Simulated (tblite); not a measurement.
**C2BrClN+ (SMILES Clc1n[c+]1Br) at GFN1-xTB**

Aim: the vertical singlet–triplet gap of C2BrClN+ at GFN1-xTB, from 2 runs. 

The results are computed with tblite 0.8.0.

11 further runs of the same task are left out: 11 set aside as unsound or not needed.

## 1. The system as given

C2BrClN+ has 5 atoms, charge +1, and is taken as a singlet. As SMILES, `Clc1n[c+]1Br`. The coordinates come from a GFN2-xTB relaxation.

Bond lengths: Cl1–C2 1.591 Å, C2–N3 1.351 Å, C2–C4 1.407 Å, N3–C4 1.346 Å, C4–Br5 1.770 Å. Angles: Cl1–C2–N3 147.2°, Cl1–C2–C4 154.4°, N3–C2–C4 58.4°, C2–N3–C4 62.9°, C2–C4–N3 58.7°, C2–C4–Br5 155.0°, N3–C4–Br5 146.3°.

## 2. Energy and gradient at GFN1-xTB

File input.xyz:

```xyz
5

Cl    -1.571090    -1.482740     0.673910
C     -0.296530    -0.635740     0.237350
N      1.040210    -0.612650     0.043800
C      0.364360     0.523030    -0.210840
Br     0.463050     2.208100    -0.744220
```

File script.py:

```python
import json
import numpy as np
from tblite.interface import Calculator
from tblite.interface import symbols_to_numbers

symbols = list(map(str, np.loadtxt("input.xyz", skiprows=2, usecols=0, dtype=str, ndmin=1)))
numbers = np.array(symbols_to_numbers(symbols))
positions = np.loadtxt("input.xyz", skiprows=2, usecols=(1, 2, 3), ndmin=2) / 0.52917721

calc = Calculator("GFN1-xTB", numbers, positions, charge=1, uhf=0)
calc.set("accuracy", 0.1)
calc.add("spin-polarization", 1.0)
wfn = calc.singlepoint()

print(f"Energy: {wfn.get('energy') * 27.211386:.8f} eV")
eps = np.atleast_2d(wfn.get("orbital-energies")) * 27.211386
occ = np.atleast_2d(wfn.get("orbital-occupations"))
filled = occ.sum(axis=0) if eps.shape[0] == 1 else occ[0]
homo = np.nonzero(filled > 0.5)[0].max()
print(f"HOMO {eps[0, homo]:.4f} eV")
if homo + 1 < eps.shape[1]:
    print(f"LUMO {eps[0, homo + 1]:.4f} eV, gap {eps[0, homo + 1] - eps[0, homo]:.4f} eV")
mu = wfn.get("dipole") * 2.541746
print(f"Dipole moment: {np.linalg.norm(mu):.4f} D, components " + " ".join(f"{c:.4f}" for c in mu))
q = wfn.get("charges")
g = wfn.get("gradient")
print("atom     charge      dE/dx        dE/dy        dE/dz   (Eh/bohr)")
for i, s in enumerate(symbols):
    print(f"{s:<2}{i + 1:<3} {q[i]:9.4f} {g[i, 0]:12.7f} {g[i, 1]:12.7f} {g[i, 2]:12.7f}")
print(f"gradient norm {np.linalg.norm(g):.6f} Eh/bohr")
out = {k: np.asarray(wfn.get(k)).tolist() for k in ("energy", "gradient", "charges", "dipole", "orbital-energies", "orbital-occupations")}
out.update(symbols=symbols, positions=(positions * 0.529177210903).tolist())
json.dump(out, open("results.json", "w"))
```

The run is started by

```console
python script.py
```

What it wrote:

```text
------------------------------------------------------------
  cycle        total energy    energy error   density error
------------------------------------------------------------
      1     -14.78887231056  -1.4910180E+01   4.1887807E-01
      2     -14.90207095510  -1.1319864E-01   2.4917243E-01
      3     -14.92678425733  -2.4713302E-02   1.3821932E-01
      4     -14.92992690113  -3.1426438E-03   1.8146510E-02
      5     -14.93093034743  -1.0034463E-03   3.6034364E-03
      6     -14.93096280501  -3.2457584E-05   4.3031651E-04
      7     -14.93096317787  -3.7285899E-07   1.6211496E-04
      8     -14.93096321454  -3.6664613E-08   5.9695076E-05
      9     -14.93096321829  -3.7517083E-09   9.3662869E-07
------------------------------------------------------------

 total:                                   0.012 sec
Energy: -406.29220348 eV
HOMO -18.3982 eV
LUMO -15.7313 eV, gap 2.6669 eV
Dipole moment: 3.2557 D, components -3.1955 -0.3102 0.5406
atom     charge      dE/dx        dE/dy        dE/dz   (Eh/bohr)
Cl1      0.3503    0.0048388    0.0055913   -0.0024138
C 2      0.2776   -0.0124907   -0.0203492    0.0080288
N 3     -0.1065    0.0068407   -0.0128852    0.0029766
C 4      0.3099    0.0044079    0.0578359   -0.0183788
Br5      0.1686   -0.0035967   -0.0301928    0.0097872
gradient norm 0.075095 Eh/bohr
```

Run time: 0.39 s. Hardware: 1 thread of Intel Xeon at 2.50GHz (Skylake/Cascade Lake), shared host.

## 3. The triplet

File xtb_job.py:

```python
"""GFN1-xTB energy and gradient with ASE"""
import json
import numpy as np
from ase import Atoms
from ase.units import Bohr
from tblite.ase import TBLite
from ase.units import kcal, mol as mol_
from ase.units import Debye

atoms = Atoms(["Cl", "C", "N", "C", "Br"], positions=Bohr * np.array([
    [-2.968930, -2.801973, 1.273505],
    [-0.560360, -1.201374, 0.448526],
    [1.965712, -1.157741, 0.082770],
    [0.688541, 0.988383, -0.398430],
    [0.875038, 4.172704, -1.406372],
]))
start = atoms.get_positions()

atoms.calc = TBLite(
    method="GFN1-xTB",
    charge=1,
    multiplicity=3,
    accuracy=0.1,
    spin_polarization=1.0,
)
print(f"Energy: {atoms.get_potential_energy() / (kcal / mol_):.6f} kcal/mol")
print(f"Dipole: {np.linalg.norm(atoms.get_dipole_moment()) / Debye:.4f} D")
print("Charges:", np.round(atoms.get_charges(), 4))
print("Forces (eV/angstrom):")
for a, F in zip(atoms, atoms.get_forces()):
    print(f"{a.symbol:<2} {F[0]:11.6f} {F[1]:11.6f} {F[2]:11.6f}")
json.dump(dict(energy=atoms.get_potential_energy(), forces=atoms.get_forces().tolist(), dipole=atoms.get_dipole_moment().tolist(), charges=atoms.get_charges().tolist(),
               symbols=atoms.get_chemical_symbols(), start=start.tolist(), final=atoms.positions.tolist()), open("results.json", "w"))
```

The run is started by

```console
python xtb_job.py
```

What it wrote:

```text
------------------------------------------------------------
  cycle        total energy    energy error   density error
------------------------------------------------------------
      1     -14.52391087776  -1.4645219E+01   5.5194218E-01
      2     -14.59288098120  -6.8970103E-02   3.6658967E-01
      3     -14.76180345657  -1.6892248E-01   2.3758192E-01
      4     -14.76532070800  -3.5172514E-03   1.6595973E-01
      5     -14.80149688175  -3.6176174E-02   1.0815126E-01
      6     -14.83317278094  -3.1675899E-02   5.3891532E-02
      7     -14.83735936136  -4.1865804E-03   1.8747505E-02
      8     -14.83772387680  -3.6451544E-04   9.5732712E-03
      9     -14.83772677625  -2.8994500E-06   6.7202766E-03
     10     -14.83776953184  -4.2755594E-05   3.5167494E-03
     11     -14.83778057965  -1.1047801E-05   1.6921520E-03
     12     -14.83778161521  -1.0355640E-06   5.6115658E-04
     13     -14.83778212931  -5.1409587E-07   3.2086737E-04
     14     -14.83778235709  -2.2778309E-07   6.9150107E-05
     15     -14.83778236065  -3.5633008E-09   5.0072282E-05
     16     -14.83778236571  -5.0607571E-09   4.8100536E-06
     17     -14.83778236572  -8.6046725E-12   1.9243025E-06
------------------------------------------------------------

 total:                                   0.023 sec
Energy: -9310.849006 kcal/mol
Dipole: 4.1329 D
Charges: [ 0.4184  0.2842 -0.1531  0.2771  0.1734]
Forces (eV/angstrom):
Cl   -0.176172   -0.016524    0.030659
C    -0.184006    0.876071   -0.246233
N     1.995953   -2.046649    0.351347
C    -1.572760   -0.067988    0.242482
Br   -0.063015    1.255090   -0.378255
```

Run time: 0.51 s. Hardware: 1 thread of Intel Xeon at 2.50GHz (Skylake/Cascade Lake), shared host.

## 4. Outcome

At GFN1-xTB:

```
                                        quantity         value
                           singlet: total energy  -14.93096 Eh
                            singlet: HOMO energy     -18.40 eV
                            singlet: LUMO energy     -15.73 eV
                          singlet: HOMO–LUMO gap       2.67 eV
               singlet: largest force on an atom    3.129 eV/Å
                           triplet: total energy  -14.83778 Eh
               triplet: largest force on an atom    2.880 eV/Å
vertical energy of the triplet above the singlet      2.536 eV
```

At this shape the triplet lies 2.54 eV (58 kcal/mol) above the singlet. The largest force (singlet) is 3.13 eV/Å: the shape isn't a stationary point for this species at this level. Mulliken charges (singlet) run from -0.11 on N3 to +0.35 on Cl1.
